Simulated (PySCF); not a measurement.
# Ways to converge the SCF of SnP⁺ (triplet), part 3 of 3

PySCF 2.14.0; each run moves one setting of the base script, with the edits that it forces. The steps go on from the part before.

### Step 5. Level shift 0.1 hartree

Run 3 changes level shift: none → 0.1 hartree.

Contents of input.py:

```python
from pyscf import gto, scf, mcscf, mrpt

mol = gto.M(
    atom='Sn 0 0 0; P 0 0 2.892',
    basis='x2c-svpall',
    charge=1,
    spin=2,
    verbose=4,
)
mf = scf.ROHF(mol)
mf = mf.sfx2c1e()
mf.level_shift = 0.1
mf.kernel()
mc = mcscf.CASSCF(mf, 3, 2)
mc.kernel()
mc.analyze()
mrpt.NEVPT(mc).kernel()
mf.dip_moment()
print('orbital energies (hartree):', mf.mo_energy[..., max(0, mol.nelec[1]-3):mol.nelec[0]+3].round(4))
```

The run is started by

```console
> python input.py
```

What it wrote:

```text
[... 24 set-up lines left out, the same as in an earlier log ...]
level_shift factor = 0.1
[... 15 set-up lines left out, the same as in an earlier log ...]
init E= -6514.07707943636
  HOMO = -0.131090797874781  LUMO = 0.0118377143422669  gap/eV = 3.88928
cycle= 1 E= -6514.33387260954  delta_E= -0.257  |g|= 0.197  |ddm|= 1.14
  HOMO = -0.293977346092139  LUMO = -0.14314781352182  gap/eV = 4.10428
cycle= 2 E= -6514.36140773519  delta_E= -0.0275  |g|= 0.0627  |ddm|= 0.518
  HOMO = -0.294140792075429  LUMO = -0.111515976212603  gap/eV = 4.96947
cycle= 3 E= -6514.36689007508  delta_E= -0.00548  |g|= 0.0426  |ddm|= 0.156
  HOMO = -0.279898362384912  LUMO = -0.114845440309105  gap/eV = 4.49132
cycle= 4 E= -6514.36944582377  delta_E= -0.00256  |g|= 0.0224  |ddm|= 0.0955
  HOMO = -0.28559147715332  LUMO = -0.113974957448202  gap/eV = 4.66992
cycle= 5 E= -6514.37071962741  delta_E= -0.00127  |g|= 0.0119  |ddm|= 0.0812
  HOMO = -0.285364464974663  LUMO = -0.114309002335468  gap/eV = 4.65466
cycle= 6 E= -6514.37103764764  delta_E= -0.000318  |g|= 0.00327  |ddm|= 0.0468
  HOMO = -0.286299567259429  LUMO = -0.113490466566497  gap/eV = 4.70238
cycle= 7 E= -6514.37107196754  delta_E= -3.43e-05  |g|= 0.00167  |ddm|= 0.017
  HOMO = -0.286124878772247  LUMO = -0.113814964969759  gap/eV = 4.68879
cycle= 8 E= -6514.37107688983  delta_E= -4.92e-06  |g|= 0.000345  |ddm|= 0.00636
  HOMO = -0.28628408423974  LUMO = -0.113736700708739  gap/eV = 4.69525
cycle= 9 E= -6514.37107719374  delta_E= -3.04e-07  |g|= 8.13e-05  |ddm|= 0.00153
  HOMO = -0.286286179856467  LUMO = -0.113729301849274  gap/eV = 4.69551
cycle= 10 E= -6514.3710772173  delta_E= -2.36e-08  |g|= 2e-05  |ddm|= 0.000393
  HOMO = -0.286286308092019  LUMO = -0.113732431205907  gap/eV = 4.69543
cycle= 11 E= -6514.37107721884  delta_E= -1.54e-09  |g|= 5.19e-06  |ddm|= 0.000101
  HOMO = -0.286285096101735  LUMO = -0.113733043846117  gap/eV = 4.69538
cycle= 12 E= -6514.37107721895  delta_E= -1.08e-10  |g|= 1.25e-06  |ddm|= 2.74e-05
  HOMO = -0.336285231958857  LUMO = -0.213732924098299  gap/eV = 3.33482
Extra cycle  E= -6514.37107721896  delta_E= -5.46e-12  |g|= 1.37e-06  |ddm|= 8.92e-06
converged SCF energy = -6514.37107721896

******** <class 'pyscf.mcscf.mc1step.CASSCF'> ********
CAS (2e+0e, 3o), ncore = 31, nvir = 20
max_cycle_macro = 50
max_cycle_micro = 4
conv_tol = 1e-07
conv_tol_grad = None
orbital rotation max_stepsize = 0.02
orbital rotation threshold for CI restart = 0.01
augmented hessian ah_max_cycle = 30
augmented hessian ah_conv_tol = 1e-12
augmented hessian ah_linear dependence = 1e-14
augmented hessian ah_level shift = 1e-08
augmented hessian ah_start_tol = 2.5
augmented hessian ah_start_cycle = 3
augmented hessian ah_grad_trust_region = 3
kf_trust_region = 3
kf_interval = 4
ci_response_space = 4
ci_grad_trust_region = 3
with_dep4 0
natorb = False
canonicalization = True
sorting_mo_energy = False
ao2mo_level = 2
internal_rotation = False
******** <class 'pyscf.fci.direct_spin1.FCISolver'> ********
max. cycles = 50
conv_tol = 1e-08
davidson only = False
linear dependence = 1e-12
level shift = 0.001
max iter space = 12
nroots = 1
pspace_size = 400
spin = None
CASCI E = -6514.37107721896  S^2 = 2.0000000
Set conv_tol_grad to 0.000316228
macro iter   1 (  1 JK    1 micro), CASSCF E = -6514.37107721896  dE =  0.00000000e+00  S^2 = 2.0000000
               |grad[o]|=1.12e-06  |grad[c]|=3.38e-13  |ddm|=    0  |maxRot[o]|=    0
1-step CASSCF converged in   1 macro (  1 JK   1 micro) steps
CASSCF canonicalization
Density matrix diagonal elements [1.00000000e+00 1.00000000e+00 2.83511876e-12]
CASSCF energy = -6514.37107721896
CASCI E = -6514.37107721896  E(CI) = -1.44039271790916  S^2 = 2.0000000
Natural occ [1.00000000e+00 1.00000000e+00 5.25297801e-17]
Natural orbital (expansion on meta-Lowdin AOs) in CAS space
               #1        #2        #3
0 Sn 1s          0.00000  -0.00000  -0.00000
0 Sn 2s         -0.00000   0.00000   0.00000
0 Sn 3s          0.00000   0.00000   0.00000
0 Sn 4s          0.00000   0.00000   0.00000
0 Sn 5s          0.00000  -0.00000  -0.00000
0 Sn 6s          0.00000   0.00000   0.00000
0 Sn 2px        -0.00003   0.00001   0.00000
0 Sn 2py        -0.00001  -0.00003   0.00001
0 Sn 2pz        -0.00000   0.00000   0.00000
0 Sn 3px         0.00023  -0.00007  -0.00001
0 Sn 3py         0.00007   0.00023  -0.00008
0 Sn 3pz         0.00000  -0.00000   0.00000
0 Sn 4px        -0.00094   0.00030  -0.00002
0 Sn 4py        -0.00030  -0.00094  -0.00018
0 Sn 4pz        -0.00000   0.00000   0.00000
0 Sn 5px         0.20206  -0.06417   0.08818
0 Sn 5py         0.06417   0.20206   0.97249
0 Sn 5pz        -0.00000   0.00000   0.00000
0 Sn 6px        -0.00057   0.00018   0.00150
0 Sn 6py        -0.00018  -0.00057   0.01649
0 Sn 6pz         0.00000   0.00000   0.00000
0 Sn 3dxy        0.00000  -0.00000   0.00000
0 Sn 3dyz       -0.00012  -0.00039   0.00012
0 Sn 3dz^2       0.00000  -0.00000  -0.00000
0 Sn 3dxz       -0.00039   0.00012   0.00001
0 Sn 3dx2-y2     0.00000  -0.00000   0.00000
0 Sn 4dxy       -0.00000  -0.00000   0.00000
0 Sn 4dyz       -0.00038  -0.00120  -0.00007
0 Sn 4dz^2       0.00000   0.00000   0.00000
0 Sn 4dxz       -0.00120   0.00038  -0.00001
0 Sn 4dx2-y2    -0.00000  -0.00000   0.00000
0 Sn 5dxy        0.00000   0.00000  -0.00000
0 Sn 5dyz        0.01341   0.04221  -0.00616
0 Sn 5dz^2      -0.00000   0.00000   0.00000
0 Sn 5dxz        0.04221  -0.01341  -0.00056
0 Sn 5dx2-y2    -0.00000  -0.00000   0.00000
1 P 1s          -0.00000   0.00000   0.00000
1 P 2s           0.00000  -0.00000  -0.00000
1 P 3s           0.00000  -0.00000  -0.00000
1 P 4s          -0.00000  -0.00000   0.00000
1 P 2px         -0.00562   0.00178   0.00004
1 P 2py         -0.00178  -0.00562   0.00044
1 P 2pz         -0.00000   0.00000   0.00000
1 P 3px          0.92984  -0.29531  -0.01916
1 P 3py          0.29531   0.92984  -0.21132
1 P 3pz          0.00000  -0.00000  -0.00000
1 P 4px          0.01009  -0.00320  -0.00262
1 P 4py          0.00320   0.01009  -0.02894
1 P 4pz          0.00000  -0.00000  -0.00000
1 P 3dxy         0.00000   0.00000  -0.00000
1 P 3dyz        -0.01021  -0.03215  -0.01719
1 P 3dz^2       -0.00000   0.00000   0.00000
1 P 3dxz        -0.03215   0.01021  -0.00156
1 P 3dx2-y2      0.00000   0.00000   0.00000
<mo_coeff-mcscf|mo_coeff-hf>  1      1        1.00000000
<mo_coeff-mcscf|mo_coeff-hf>  2      2        1.00000000
<mo_coeff-mcscf|mo_coeff-hf>  3      3        0.90345550
<mo_coeff-mcscf|mo_coeff-hf>  3      4        0.42868188
<mo_coeff-mcscf|mo_coeff-hf>  4      3       -0.42868188
<mo_coeff-mcscf|mo_coeff-hf>  4      4        0.90345550
<mo_coeff-mcscf|mo_coeff-hf>  5      5        1.00000000
<mo_coeff-mcscf|mo_coeff-hf>  6      6        1.00000000
<mo_coeff-mcscf|mo_coeff-hf>  7      7        1.00000000
<mo_coeff-mcscf|mo_coeff-hf>  8      8        0.73864552
<mo_coeff-mcscf|mo_coeff-hf>  8      9       -0.67409405
<mo_coeff-mcscf|mo_coeff-hf>  9      8        0.67409405
<mo_coeff-mcscf|mo_coeff-hf>  9      9        0.73864552
<mo_coeff-mcscf|mo_coeff-hf>  10     10       1.00000000
<mo_coeff-mcscf|mo_coeff-hf>  11     11       0.99969232
<mo_coeff-mcscf|mo_coeff-hf>  12     12       0.99969232
<mo_coeff-mcscf|mo_coeff-hf>  13     13       0.98504516
<mo_coeff-mcscf|mo_coeff-hf>  14     14       0.98504516
<mo_coeff-mcscf|mo_coeff-hf>  15     15       1.00000000
<mo_coeff-mcscf|mo_coeff-hf>  16     16       1.00000000
<mo_coeff-mcscf|mo_coeff-hf>  17     17       1.00000000
<mo_coeff-mcscf|mo_coeff-hf>  18     19       0.99997883
<mo_coeff-mcscf|mo_coeff-hf>  19     18       0.99997883
<mo_coeff-mcscf|mo_coeff-hf>  20     20       1.00000000
<mo_coeff-mcscf|mo_coeff-hf>  21     21       0.95586833
<mo_coeff-mcscf|mo_coeff-hf>  22     22       0.95586833
<mo_coeff-mcscf|mo_coeff-hf>  23     23       1.00000000
<mo_coeff-mcscf|mo_coeff-hf>  24     24       1.00000000
<mo_coeff-mcscf|mo_coeff-hf>  25     25       1.00000000
<mo_coeff-mcscf|mo_coeff-hf>  26     26      -0.57456102
<mo_coeff-mcscf|mo_coeff-hf>  26     27       0.81846175
<mo_coeff-mcscf|mo_coeff-hf>  27     26       0.81846175
<mo_coeff-mcscf|mo_coeff-hf>  27     27       0.57456102
<mo_coeff-mcscf|mo_coeff-hf>  28     28       1.00000000
<mo_coeff-mcscf|mo_coeff-hf>  29     29       1.00000000
<mo_coeff-mcscf|mo_coeff-hf>  30     30       1.00000000
<mo_coeff-mcscf|mo_coeff-hf>  31     31       1.00000000
<mo_coeff-mcscf|mo_coeff-hf>  32     32       1.00000000
<mo_coeff-mcscf|mo_coeff-hf>  33     33       1.00000000
<mo_coeff-mcscf|mo_coeff-hf>  34     34       1.00000000
<mo_coeff-mcscf|mo_coeff-hf>  35     35       1.00000000
<mo_coeff-mcscf|mo_coeff-hf>  36     36       1.00000000
<mo_coeff-mcscf|mo_coeff-hf>  37     37       1.00000000
<mo_coeff-mcscf|mo_coeff-hf>  38     38       0.99997743
<mo_coeff-mcscf|mo_coeff-hf>  39     39       0.99997743
<mo_coeff-mcscf|mo_coeff-hf>  40     40       0.83664826
<mo_coeff-mcscf|mo_coeff-hf>  40     41       0.54774053
<mo_coeff-mcscf|mo_coeff-hf>  41     40      -0.54774053
<mo_coeff-mcscf|mo_coeff-hf>  41     41       0.83664826
<mo_coeff-mcscf|mo_coeff-hf>  42     42       1.00000000
<mo_coeff-mcscf|mo_coeff-hf>  43     43      -0.66735296
<mo_coeff-mcscf|mo_coeff-hf>  43     44       0.74474158
<mo_coeff-mcscf|mo_coeff-hf>  44     43       0.74474158
<mo_coeff-mcscf|mo_coeff-hf>  44     44       0.66735296
<mo_coeff-mcscf|mo_coeff-hf>  45     45       1.00000000
<mo_coeff-mcscf|mo_coeff-hf>  46     46       1.00000000
<mo_coeff-mcscf|mo_coeff-hf>  47     47       0.82364411
<mo_coeff-mcscf|mo_coeff-hf>  47     48      -0.56710702
<mo_coeff-mcscf|mo_coeff-hf>  48     47       0.56710702
<mo_coeff-mcscf|mo_coeff-hf>  48     48       0.82364411
<mo_coeff-mcscf|mo_coeff-hf>  49     49       0.99999695
<mo_coeff-mcscf|mo_coeff-hf>  50     50       0.99999695
<mo_coeff-mcscf|mo_coeff-hf>  51     51       1.00000000
<mo_coeff-mcscf|mo_coeff-hf>  52     52      -0.44819557
<mo_coeff-mcscf|mo_coeff-hf>  52     53       0.89393553
<mo_coeff-mcscf|mo_coeff-hf>  53     52       0.89393553
<mo_coeff-mcscf|mo_coeff-hf>  53     53       0.44819557
<mo_coeff-mcscf|mo_coeff-hf>  54     54       1.00000000
** Largest CI components **
  [alpha occ-orbitals] [beta occ-orbitals]            CI coefficient
  [0 1]                []                              0.999999999999
 ** Mulliken pop on meta-lowdin orthogonal AOs  **
 ** Mulliken pop  **
pop of  0 Sn 1s           2.00000
pop of  0 Sn 2s           2.00000
pop of  0 Sn 3s           2.00000
pop of  0 Sn 4s           2.00000
pop of  0 Sn 5s           1.93239
pop of  0 Sn 6s           0.00687
pop of  0 Sn 2px          2.00000
pop of  0 Sn 2py          2.00000
pop of  0 Sn 2pz          2.00000
pop of  0 Sn 3px          2.00000
pop of  0 Sn 3py          2.00000
pop of  0 Sn 3pz          2.00000
pop of  0 Sn 4px          1.99999
pop of  0 Sn 4py          1.99999
pop of  0 Sn 4pz          1.99998
pop of  0 Sn 5px          0.04495
pop of  0 Sn 5py          0.04495
pop of  0 Sn 5pz          1.02118
pop of  0 Sn 6px          0.00001
pop of  0 Sn 6py          0.00001
pop of  0 Sn 6pz          0.00928
pop of  0 Sn 3dxy         2.00000
pop of  0 Sn 3dyz         2.00000
pop of  0 Sn 3dz^2        1.99999
pop of  0 Sn 3dxz         2.00000
pop of  0 Sn 3dx2-y2      2.00000
pop of  0 Sn 4dxy         1.99995
pop of  0 Sn 4dyz         1.99997
pop of  0 Sn 4dz^2        1.99976
pop of  0 Sn 4dxz         1.99997
pop of  0 Sn 4dx2-y2      1.99995
pop of  0 Sn 5dxy         0.00005
pop of  0 Sn 5dyz         0.00199
pop of  0 Sn 5dz^2        0.01178
pop of  0 Sn 5dxz         0.00199
pop of  0 Sn 5dx2-y2      0.00005
pop of  1 P 1s            2.00000
pop of  1 P 2s            1.99956
pop of  1 P 3s            1.94732
pop of  1 P 4s            0.00107
pop of  1 P 2px           1.99996
pop of  1 P 2py           1.99996
pop of  1 P 2pz           1.99998
pop of  1 P 3px           0.95188
pop of  1 P 3py           0.95188
pop of  1 P 3pz           1.06306
pop of  1 P 4px           0.00012
pop of  1 P 4py           0.00012
pop of  1 P 4pz           0.00044
pop of  1 P 3dxy          0.00000
pop of  1 P 3dyz          0.00114
pop of  1 P 3dz^2         0.00734
pop of  1 P 3dxz          0.00114
pop of  1 P 3dx2-y2       0.00000
 ** Mulliken atomic charges  **
charge of    0Sn =      0.92495
charge of    1P =      0.07505
Mulliken spin population analysis on meta-Lowdin AOs:
 ** Mulliken pop on meta-lowdin orthogonal AOs  **
 ** Mulliken pop  **
pop of  0 Sn 1s          -0.00000
pop of  0 Sn 2s          -0.00000
pop of  0 Sn 3s          -0.00000
pop of  0 Sn 4s          -0.00000
pop of  0 Sn 5s           0.00000
pop of  0 Sn 6s          -0.00000
pop of  0 Sn 2px          0.00000
pop of  0 Sn 2py          0.00000
pop of  0 Sn 2pz          0.00000
pop of  0 Sn 3px          0.00000
pop of  0 Sn 3py          0.00000
pop of  0 Sn 3pz         -0.00000
pop of  0 Sn 4px          0.00000
pop of  0 Sn 4py          0.00000
pop of  0 Sn 4pz          0.00000
pop of  0 Sn 5px          0.04495
pop of  0 Sn 5py          0.04495
pop of  0 Sn 5pz         -0.00000
pop of  0 Sn 6px          0.00000
pop of  0 Sn 6py          0.00000
pop of  0 Sn 6pz         -0.00000
pop of  0 Sn 3dxy        -0.00000
pop of  0 Sn 3dyz         0.00000
pop of  0 Sn 3dz^2        0.00000
pop of  0 Sn 3dxz         0.00000
pop of  0 Sn 3dx2-y2     -0.00000
pop of  0 Sn 4dxy         0.00000
pop of  0 Sn 4dyz         0.00000
pop of  0 Sn 4dz^2        0.00000
pop of  0 Sn 4dxz         0.00000
pop of  0 Sn 4dx2-y2     -0.00000
pop of  0 Sn 5dxy         0.00000
pop of  0 Sn 5dyz         0.00196
pop of  0 Sn 5dz^2       -0.00000
pop of  0 Sn 5dxz         0.00196
pop of  0 Sn 5dx2-y2     -0.00000
pop of  1 P 1s            0.00000
pop of  1 P 2s           -0.00000
pop of  1 P 3s            0.00000
pop of  1 P 4s           -0.00000
pop of  1 P 2px           0.00003
pop of  1 P 2py           0.00003
pop of  1 P 2pz           0.00000
pop of  1 P 3px           0.95180
pop of  1 P 3py           0.95180
pop of  1 P 3pz           0.00000
pop of  1 P 4px           0.00011
pop of  1 P 4py           0.00011
pop of  1 P 4pz          -0.00000
pop of  1 P 3dxy          0.00000
pop of  1 P 3dyz          0.00114
pop of  1 P 3dz^2         0.00000
pop of  1 P 3dxz          0.00114
pop of  1 P 3dx2-y2       0.00000
 ** Mulliken atomic charges  **
charge of    0Sn =     49.90618
charge of    1P =     13.09382
spop of 0 Sn 1s        -0.00000
spop of 0 Sn 2s        -0.00000
spop of 0 Sn 3s        -0.00000
spop of 0 Sn 4s        -0.00000
spop of 0 Sn 5s         0.00000
spop of 0 Sn 6s        -0.00000
spop of 0 Sn 2px        0.00000
spop of 0 Sn 2py        0.00000
spop of 0 Sn 2pz        0.00000
spop of 0 Sn 3px        0.00000
spop of 0 Sn 3py        0.00000
spop of 0 Sn 3pz       -0.00000
spop of 0 Sn 4px        0.00000
spop of 0 Sn 4py        0.00000
spop of 0 Sn 4pz        0.00000
spop of 0 Sn 5px        0.04495
spop of 0 Sn 5py        0.04495
spop of 0 Sn 5pz       -0.00000
spop of 0 Sn 6px        0.00000
spop of 0 Sn 6py        0.00000
spop of 0 Sn 6pz       -0.00000
spop of 0 Sn 3dxy      -0.00000
spop of 0 Sn 3dyz       0.00000
spop of 0 Sn 3dz^2      0.00000
spop of 0 Sn 3dxz       0.00000
spop of 0 Sn 3dx2-y2   -0.00000
spop of 0 Sn 4dxy       0.00000
spop of 0 Sn 4dyz       0.00000
spop of 0 Sn 4dz^2      0.00000
spop of 0 Sn 4dxz       0.00000
spop of 0 Sn 4dx2-y2   -0.00000
spop of 0 Sn 5dxy       0.00000
spop of 0 Sn 5dyz       0.00196
spop of 0 Sn 5dz^2     -0.00000
spop of 0 Sn 5dxz       0.00196
spop of 0 Sn 5dx2-y2   -0.00000
spop of 1 P 1s          0.00000
spop of 1 P 2s         -0.00000
spop of 1 P 3s          0.00000
spop of 1 P 4s         -0.00000
spop of 1 P 2px         0.00003
spop of 1 P 2py         0.00003
spop of 1 P 2pz         0.00000
spop of 1 P 3px         0.95180
spop of 1 P 3py         0.95180
spop of 1 P 3pz         0.00000
spop of 1 P 4px         0.00011
spop of 1 P 4py         0.00011
spop of 1 P 4pz        -0.00000
spop of 1 P 3dxy        0.00000
spop of 1 P 3dyz        0.00114
spop of 1 P 3dz^2       0.00000
spop of 1 P 3dxz        0.00114
spop of 1 P 3dx2-y2     0.00000
Mulliken atomic spins:
spin of  0Sn =      0.09382
spin of  1P =      1.90618

******** <class 'pyscf.mrpt.nevpt2.NEVPT'> ********
NEVPT2 (2e+0e, 3o), ncore = 31, nvir = 20
root = 0

WARN: Active orbitals [2] (occs = [5.25297801e-17]) are canonicalized with external orbitals

Natural occ [1.00000000e+00 1.00000000e+00 5.25297801e-17]
Natural orbital (expansion on meta-Lowdin AOs) in CAS space
               #1        #2        #3
0 Sn 1s          0.00000  -0.00000   0.00000
0 Sn 2s         -0.00000   0.00000  -0.00000
0 Sn 3s          0.00000   0.00000   0.00000
0 Sn 4s          0.00000   0.00000   0.00000
0 Sn 5s          0.00000  -0.00000   0.00000
0 Sn 6s          0.00000   0.00000   0.00000
0 Sn 2px        -0.00003   0.00001   0.00001
0 Sn 2py        -0.00001  -0.00003  -0.00000
0 Sn 2pz        -0.00000   0.00000   0.00000
0 Sn 3px         0.00023  -0.00007  -0.00008
0 Sn 3py         0.00007   0.00023   0.00001
0 Sn 3pz         0.00000  -0.00000   0.00000
0 Sn 4px        -0.00094   0.00030  -0.00018
0 Sn 4py        -0.00030  -0.00094   0.00002
0 Sn 4pz        -0.00000   0.00000  -0.00000
0 Sn 5px         0.20206  -0.06417   0.97249
0 Sn 5py         0.06417   0.20206  -0.08818
0 Sn 5pz        -0.00000   0.00000  -0.00000
0 Sn 6px        -0.00057   0.00018   0.01649
0 Sn 6py        -0.00018  -0.00057  -0.00150
0 Sn 6pz         0.00000   0.00000   0.00000
0 Sn 3dxy        0.00000  -0.00000   0.00000
0 Sn 3dyz       -0.00012  -0.00039  -0.00001
0 Sn 3dz^2       0.00000  -0.00000   0.00000
0 Sn 3dxz       -0.00039   0.00012   0.00012
0 Sn 3dx2-y2     0.00000  -0.00000   0.00000
0 Sn 4dxy       -0.00000  -0.00000   0.00000
0 Sn 4dyz       -0.00038  -0.00120   0.00001
0 Sn 4dz^2       0.00000   0.00000  -0.00000
0 Sn 4dxz       -0.00120   0.00038  -0.00007
0 Sn 4dx2-y2    -0.00000  -0.00000  -0.00000
0 Sn 5dxy        0.00000   0.00000   0.00000
0 Sn 5dyz        0.01341   0.04221   0.00056
0 Sn 5dz^2      -0.00000   0.00000  -0.00000
0 Sn 5dxz        0.04221  -0.01341  -0.00616
0 Sn 5dx2-y2    -0.00000  -0.00000  -0.00000
1 P 1s          -0.00000   0.00000  -0.00000
1 P 2s           0.00000  -0.00000   0.00000
1 P 3s           0.00000  -0.00000   0.00000
1 P 4s          -0.00000  -0.00000  -0.00000
1 P 2px         -0.00562   0.00178   0.00044
1 P 2py         -0.00178  -0.00562  -0.00004
1 P 2pz         -0.00000   0.00000  -0.00000
1 P 3px          0.92984  -0.29531  -0.21132
1 P 3py          0.29531   0.92984   0.01916
1 P 3pz          0.00000  -0.00000   0.00000
1 P 4px          0.01009  -0.00320  -0.02894
1 P 4py          0.00320   0.01009   0.00262
1 P 4pz          0.00000  -0.00000   0.00000
1 P 3dxy         0.00000   0.00000   0.00000
1 P 3dyz        -0.01021  -0.03215   0.00156
1 P 3dz^2       -0.00000   0.00000  -0.00000
1 P 3dxz        -0.03215   0.01021  -0.01719
1 P 3dx2-y2      0.00000   0.00000   0.00000
<CAS-nat-orb|mo-hf>  32     33       1.00000000
<CAS-nat-orb|mo-hf>  33     32       1.00000000
<CAS-nat-orb|mo-hf>  34     35       1.00000000
Sr    (-1)',   E = -0.00033937616190
Si    (+1)',   E = -0.00000133221399
Sijrs (0)  ,   E = -0.07937224447298
Sijr  (+1) ,   E = -0.01711475190887
Srsi  (-1) ,   E = -0.02834289368823
Srs   (-2) ,   E = -0.00358243341096
Sij   (+2) ,   E = -0.00378688447815
Sir   (0)' ,   E = -0.02220486205290
Nevpt2 Energy = -0.154744778387986
Dipole moment(X, Y, Z, Debye):  0.00000, -0.00000,  1.42272
orbital energies (hartree): [-0.9025 -0.7534 -0.5003 -0.3363 -0.3363 -0.2137 -0.2137 -0.1248]
```

Run time: 1.5 s. Hardware: 1 thread, shared host.

Result: E(SCF) = -6514.371077 Eh (no change), 12 cycles, E(CAS) − E(SCF) = 0.00000 Eh, NEVPT2 = -0.15474 Eh.

Natural occupations of the active orbitals: 1.00, 1.00, 0.00. All lie within 0.1 of a whole number.

### Step 6. Side by side

The summary covers parts 1 to 3.

```csv
run,E(SCF) (hartree),from base (eV),cycles,after the SCF
base,-6514.371077,0,10,"NEVPT2 correlation -4.211 eV (from the SCF energy, the CASSCF gain included)"
convergence threshold 1e-13 hartree,-6514.371077,0.0000,22,"NEVPT2 correlation -4.211 eV (from the SCF energy, the CASSCF gain included)"
smearing width 0.005 hartree (poor choice),-6514.178930,not comparable,12,n/a
level shift 0.1 hartree,-6514.371077,0.0000,12,"NEVPT2 correlation -4.211 eV (from the SCF energy, the CASSCF gain included)"
```

Wall time on 1 thread, shared host, start-up included: base 1.6 s; convergence threshold 1e-13 hartree 1.6 s; smearing width 0.005 hartree (poor choice) 1.1 s; level shift 0.1 hartree 1.5 s.

Distance from each run's final energy (log10 hartree) by cycle:

```csv
run,cycle 1,cycle 2,cycle 3,cycle 5,cycle 8,cycle 12
base,-1.4,-2.1,-2.5,-3.8,-7.8,done
convergence threshold 1e-13 hartree,-1.4,-2.1,-2.5,-3.8,-7.8,-11.0
smearing width 0.005 hartree (poor choice),-1.5,-1.6,-2.7,-4.8,-4.4,-9.1
level shift 0.1 hartree,-1.4,-2.0,-2.4,-3.4,-6.5,-11.0
```

What this shows: With convergence threshold 1e-13 hartree or level shift 0.1 hartree the SCF ends at the base energy. Rows marked «poor choice» come from settings spoiled on purpose.
